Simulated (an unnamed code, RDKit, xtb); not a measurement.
# C3H5ClF2Si: which of the isomers drawn lies lowest?, part 2 of 2

Which of a sample of isomers of C3H5ClF2Si is the most stable in the gas at 298.15 K, and what are its properties? The sample is small against all isomers, and the most stable one of this formula need not be in it.

xtb, the unnamed code and PySCF; isolated molecules. Earlier steps stand in the parts before.

**7. Harmonic analysis of the finalists**

The lowest few in one piece go on as finalists. In this search the thermal terms come from GFN2-xTB at its own nearest minimum. The first, c192a:

File start.xyz:

```xyz
12
c192a
C     -2.054478     0.631941    -1.232217
C     -0.885516     0.020499    -0.971339
C     -0.652216    -0.723865     0.306253
Cl     0.912812    -0.196829     1.063239
F      1.030290    -1.451267    -2.426449
F     -0.204588     0.509694    -3.642254
Si     0.475391     0.057772    -2.243126
H     -2.877160     0.641551    -0.505294
H     -2.233567     1.132282    -2.189716
H     -1.447799    -0.556491     1.046999
H     -0.540931    -1.804065     0.126748
H      1.622216     0.953402    -1.998658
```

Run with:

```sh
$ xtb start.xyz --gfn 2 --ohess tight
```

What it wrote (excerpt; [...] marks lines left out):

```text
* xtb version 6.7.1
[...]
          :  # basis functions                  45          :
[...]
          :  # electrons                        42          :
[...]
          :  Hamiltonian                  GFN2-xTB          :
[...]
          :  net charge                          0          :
          :  unpaired electrons                  0          :
[...]
   *** convergence criteria satisfied after 15 iterations ***
[...]
   *** GEOMETRY OPTIMIZATION CONVERGED AFTER 15 ITERATIONS ***
[...]
   *** convergence criteria satisfied after 3 iterations ***
[...]
         ::                     SUMMARY                     ::
         :::::::::::::::::::::::::::::::::::::::::::::::::::::
         :: total energy             -24.811411817409 Eh    ::
         :: gradient norm              0.000282760522 Eh/a0 ::
         :: HOMO-LUMO gap              4.299605660041 eV    ::
         ::.................................................::
         :: SCC energy               -25.001614238986 Eh    ::
         :: -> isotropic ES            0.044298258081 Eh    ::
         :: -> anisotropic ES         -0.000253258541 Eh    ::
         :: -> anisotropic XC          0.005071832990 Eh    ::
         :: -> dispersion             -0.009140823657 Eh    ::
         :: repulsion energy           0.190202421576 Eh    ::
         :: add. restraining           0.000000000000 Eh    ::
         :: total charge              -0.000000000000 e     ::
         :::::::::::::::::::::::::::::::::::::::::::::::::::::
[...]
        21        2.0000           -0.4204686             -11.4415 (HOMO)
        22                         -0.2624610              -7.1419 (LUMO)
[...]
molecular dipole:
                 x           y           z       tot (Debye)
 q only:       -0.475       0.209       0.137
   full:       -0.612       0.210       0.431       1.975
molecular quadrupole (traceless):
[...]
          | TOTAL ENERGY              -24.811411817420 Eh   |
          | TOTAL ENTHALPY            -24.727516446192 Eh   |
          | TOTAL FREE ENERGY         -24.772269846274 Eh   |
          | GRADIENT NORM               0.000282859277 Eh/α |
[...]
```

**8. Zero-point energy and free-energy terms**

As xtb prints them, at 298.15 K, with its own treatment of low modes:

```csv
label,SMILES,spin,lowest mode (cm⁻¹),zero-point (kcal/mol),G − E (kcal/mol)
c192a,C=C(CCl)[SiH](F)F,singlet,26,46.4,24.6
c970a,FC/C=C(/Cl)[SiH2]F,singlet,39,44.7,23.1
c192at,C=C(CCl)[SiH](F)F,triplet,33,43.6,21.4
```

**9. Last filter: a higher level**

Single points at CCSD(T)/def2-SVP + MP2/def2-TZVPP - MP2/def2-SVP on the refined geometries decide the order.

c192a, CCSD(T)/def2-SVP:

File input.yaml:

```yaml
crystal:
  periodic: [false, false, false]
  atoms:
    - {symbol: C, position_ang: [-2.054478, 0.631941, -1.232217]}
    - {symbol: C, position_ang: [-0.885516, 0.020499, -0.971339]}
    - {symbol: C, position_ang: [-0.652216, -0.723865, 0.306253]}
    - {symbol: Cl, position_ang: [0.912812, -0.196829, 1.063239]}
    - {symbol: F, position_ang: [1.030290, -1.451267, -2.426449]}
    - {symbol: F, position_ang: [-0.204588, 0.509694, -3.642254]}
    - {symbol: Si, position_ang: [0.475391, 0.057772, -2.243126]}
    - {symbol: H, position_ang: [-2.877160, 0.641551, -0.505294]}
    - {symbol: H, position_ang: [-2.233567, 1.132282, -2.189716]}
    - {symbol: H, position_ang: [-1.447799, -0.556491, 1.046999]}
    - {symbol: H, position_ang: [-0.540931, -1.804065, 0.126748]}
    - {symbol: H, position_ang: [1.622216, 0.953402, -1.998658]}
basis:
  gaussian:
    orbitals: def2-SVP
correlation:
  method: ccsd_t
  frozen_orbitals: {Cl: 5, F: 1, Si: 5, H: 0, C: 1}
```

Run with:

```sh
$ dft run input.yaml --threads 4 --pin off --max-ram 7830MiB --events-out events.jsonl --progress --plain --runs-dir runs
```

What it wrote (excerpt; [...] marks lines left out):

```text
Warning: RAYON_NUM_THREADS=4 ignored (pool sized by the plan → 4); use --threads N
Functional definition: HF
  name "HF"
[...]
1276 factors; integrals over basis functions are off by at most 1.3e-3 eV
[...]
mean field -28937.99138476 eV, -1063.4515685151 hartree, gradient 2.1e-6 eV, S^2 0.000000; 0 other end points of the search recorded, 0 dependent functions left out; unrestricted orbitals would lower it
15 core orbitals not correlated: weight in the atoms' cores, before any rotation towards them, 1.000 or more for the frozen orbitals, at most 0.000 for the correlated occupied ones
reference -28937.99138476 eV, -1063.4515685151 hartree; 21, 21 occupied and 95, 95 virtual orbitals, 1276 factors
second order -27.15716037 eV of doubles, -0.00000000 eV of singles
cycle   1  -27.80805489 eV  change   -6.5e-1 eV  update   1.2e-1
[...]
cycle   9  -28.62120643 eV  change   -1.2e-5 eV  update   2.5e-5
perturbative correction -0.74894249 eV, -0.0275231290 hartree
Total energy: -28967.36153369 eV, -1064.5309015803 hartree
```

Run time: 20 s. Hardware: 4 threads of Arm Neoverse V1, shared host; peak memory 0.89 GiB.

**10. c192a at MP2/def2-TZVPP**

input.yaml, as its differences from that of step 9:

```diff
@@ -16,6 +16,3 @@
 basis:
-  gaussian:
-    orbitals: def2-SVP
-correlation:
-  method: ccsd_t
-  frozen_orbitals: {Cl: 5, F: 1, Si: 5, H: 0, C: 1}
+  gaussian: {orbitals: def2-TZVPP}
+correlation: {method: mp2, frozen_orbitals: {Cl: 5, F: 1, Si: 5, H: 0, C: 1}}
```

Run with:

```sh
$ dft run input.yaml --threads 4 --pin off --max-ram 7830MiB --events-out events.jsonl --progress --plain --runs-dir runs
```

What it wrote:

```text
Warning: RAYON_NUM_THREADS=4 ignored (pool sized by the plan → 4); use --threads N
[... 2 set-up lines as earlier in the session ...]
  exchange = exact_x
  correlation = 0
1869 factors; integrals over basis functions are off by at most 1.1e-3 eV
mean field evaluation 1: about -28951.3757 eV, gradient 4.3e1 eV
mean field evaluation 2: about -28951.7105 eV, gradient 4.4e1 eV
mean field evaluation 4: about -28955.8115 eV, gradient 4.4e0 eV
mean field evaluation 8: about -28955.8870 eV, gradient 2.6e-1 eV
mean field -28955.88736511 eV, -1064.1092336626 hartree, gradient 4.5e-6 eV, S^2 0.000000; 0 other end points of the search recorded, 0 dependent functions left out
15 core orbitals not correlated: weight in the atoms' cores, before any rotation towards them, 1.000 or more for the frozen orbitals, at most 0.000 for the correlated occupied ones
reference -28955.88736511 eV, -1064.1092336626 hartree; 21, 21 occupied and 273, 273 virtual orbitals, 1869 factors
second order -35.21252007 eV of doubles, -0.00000000 eV of singles
Total energy: -28991.09988518 eV, -1065.4032699071 hartree
```

Wall time 8.1 s (4 threads of Arm Neoverse V1, shared host); peak memory 0.97 GiB.

**11. c970a at CCSD(T)/def2-SVP**

File input.yaml:

```yaml
crystal:
  periodic: [false, false, false]
  atoms:
    - symbol: C
      position_ang: [1.582155, 0.170827, 1.179691]
    - symbol: C
      position_ang: [1.253008, -0.593627, -0.053229]
    - symbol: C
      position_ang: [0.020023, -1.051532, -0.328932]
    - symbol: Cl
      position_ang: [-0.228817, -1.939141, -1.819698]
    - symbol: F
      position_ang: [0.450750, 0.331655, 1.971517]
    - symbol: F
      position_ang: [-2.722664, -1.605027, -0.098266]
    - symbol: Si
      position_ang: [-1.541149, -0.851422, 0.729922]
    - symbol: H
      position_ang: [1.972780, 1.176203, 0.934654]
    - symbol: H
      position_ang: [2.348594, -0.351873, 1.782026]
    - symbol: H
      position_ang: [2.084053, -0.772540, -0.747232]
    - symbol: H
      position_ang: [-1.416896, -1.550552, 2.032416]
    - symbol: H
      position_ang: [-1.944147, 0.570831, 0.854446]
basis:
  gaussian: {orbitals: def2-SVP}
correlation: {method: ccsd_t, frozen_orbitals: {Cl: 5, F: 1, Si: 5, H: 0, C: 1}}
```

Run with:

```sh
$ dft run input.yaml --threads 4 --pin off --max-ram 7830MiB --events-out events.jsonl --progress --plain --runs-dir runs
```

What it wrote (excerpt; [...] marks lines left out):

```text
Warning: RAYON_NUM_THREADS=4 ignored (pool sized by the plan → 4); use --threads N
[... 2 set-up lines as earlier in the session ...]
[...]
1276 factors; integrals over basis functions are off by at most 1.4e-3 eV
[...]
mean field -28935.72255886 eV, -1063.3681907010 hartree, gradient 9.8e-6 eV, S^2 0.000000; 0 other end points of the search recorded, 0 dependent functions left out; unrestricted orbitals would lower it
15 core orbitals not correlated: weight in the atoms' cores, before any rotation towards them, 1.000 or more for the frozen orbitals, at most 0.000 for the correlated occupied ones
reference -28935.72255886 eV, -1063.3681907010 hartree; 21, 21 occupied and 95, 95 virtual orbitals, 1276 factors
second order -27.11959794 eV of doubles, -0.00000000 eV of singles
cycle   1  -27.81722100 eV  change   -7.0e-1 eV  update   1.2e-1
[...]
cycle   9  -28.66367829 eV  change   -1.7e-5 eV  update   2.6e-5
perturbative correction -0.77055385 eV, -0.0283173318 hartree
Total energy: -28965.15679101 eV, -1064.4498787812 hartree
```

Wall time 20 s (4 threads of Arm Neoverse V1, shared host); peak memory 0.89 GiB.

For c192a, c970a the log finds that unrestricted Hartree-Fock orbitals lie lower, a sign to watch the closed-shell reference there.

**12. The ranking**

Energies in kcal/mol from c192a; G adds the thermal terms to the CCSD(T)/def2-SVP + MP2/def2-TZVPP - MP2/def2-SVP energy. The columns left of the relaxed level are at the tight-binding geometries.

```csv
label,SMILES,spin,r2SCAN-D4/def2-SVP,"r2SCAN-D4/def2-SVP, relaxed",HF/def2-SVP,MP2/def2-SVP,CCSD(T)/def2-SVP + MP2/def2-TZVPP - MP2/def2-SVP,G,share at equilibrium,T1
c192a,C=C(CCl)[SiH](F)F,singlet,0.0,0.0,0.0,0.0,0.0,0.0,100.0 %,0.011
c970a,FC/C=C(/Cl)[SiH2]F,singlet,47.9,48.6,52.3,53.2,56.1,54.6,< 0.1 %,0.011
c192at,C=C(CCl)[SiH](F)F,triplet,91.9,52.4,39.8,65.7,64.3,61.2,< 0.1 %,0.013
```

Lowest found: c192a, `C=C(CCl)[SiH](F)F`, a singlet. Bond lengths: C1–C2 1.345 Å, C2–C3 1.497 Å, C3–Cl4 1.817 Å, C2–Si7 1.863 Å, F5–Si7 1.618 Å, F6–Si7 1.620 Å, C1–H8 1.098 Å, C1–H9 1.095 Å, C3–H10 1.100 Å, C3–H11 1.101 Å, Si7–H12 1.476 Å. Some angles: C1–C2–C3 121.8°, C1–C2–Si7 119.6°, C3–C2–Si7 118.6°, C2–C3–Cl4 110.2°, C2–Si7–F5 108.0°, C2–Si7–F6 106.8°, F5–Si7–F6 107.8°, C2–C1–H8 121.8°, C2–C1–H9 121.3°, C2–C3–H10 112.7°.

```xyz
12

C    -2.0545    0.6319   -1.2322
C    -0.8855    0.0205   -0.9713
C    -0.6522   -0.7239    0.3063
Cl    0.9128   -0.1968    1.0632
F     1.0303   -1.4513   -2.4264
F    -0.2046    0.5097   -3.6423
Si    0.4754    0.0578   -2.2431
H    -2.8772    0.6416   -0.5053
H    -2.2336    1.1323   -2.1897
H    -1.4478   -0.5565    1.0470
H    -0.5409   -1.8041    0.1267
H     1.6222    0.9534   -1.9987
```

**13. Outcome**

What follows sums up all 2 parts.

| quantity | value |
| --- | --- |
| lowest structure found | C=C(CCl)[SiH](F)F, singlet |
| next finalist | FC/C=C(/Cl)[SiH2]F, singlet, 54.6 kcal/mol higher in G |
| share at equilibrium, among the finalists | 100.0 % |
| funnel | 16 starts, 16 minima at GFN2-xTB, 6 screening runs, 3 relaxed, 3 ranked |

**Reading.** `C=C(CCl)[SiH](F)F` comes out lowest. The margin of 54.6 kcal/mol over the next finalist is beyond the usual error of the last level; it says nothing of structures that weren't ranked. r2SCAN-D4/def2-SVP, r2SCAN-D4/def2-SVP, relaxed, HF/def2-SVP and MP2/def2-SVP already put its bonding pattern lowest among the structures in one piece. Lowest found is not proven lowest: the search is finite, and each finalist counts with one conformer. Only 8 drawn patterns were tried, so whole families of isomers are missing, and the result ranks this sample alone.
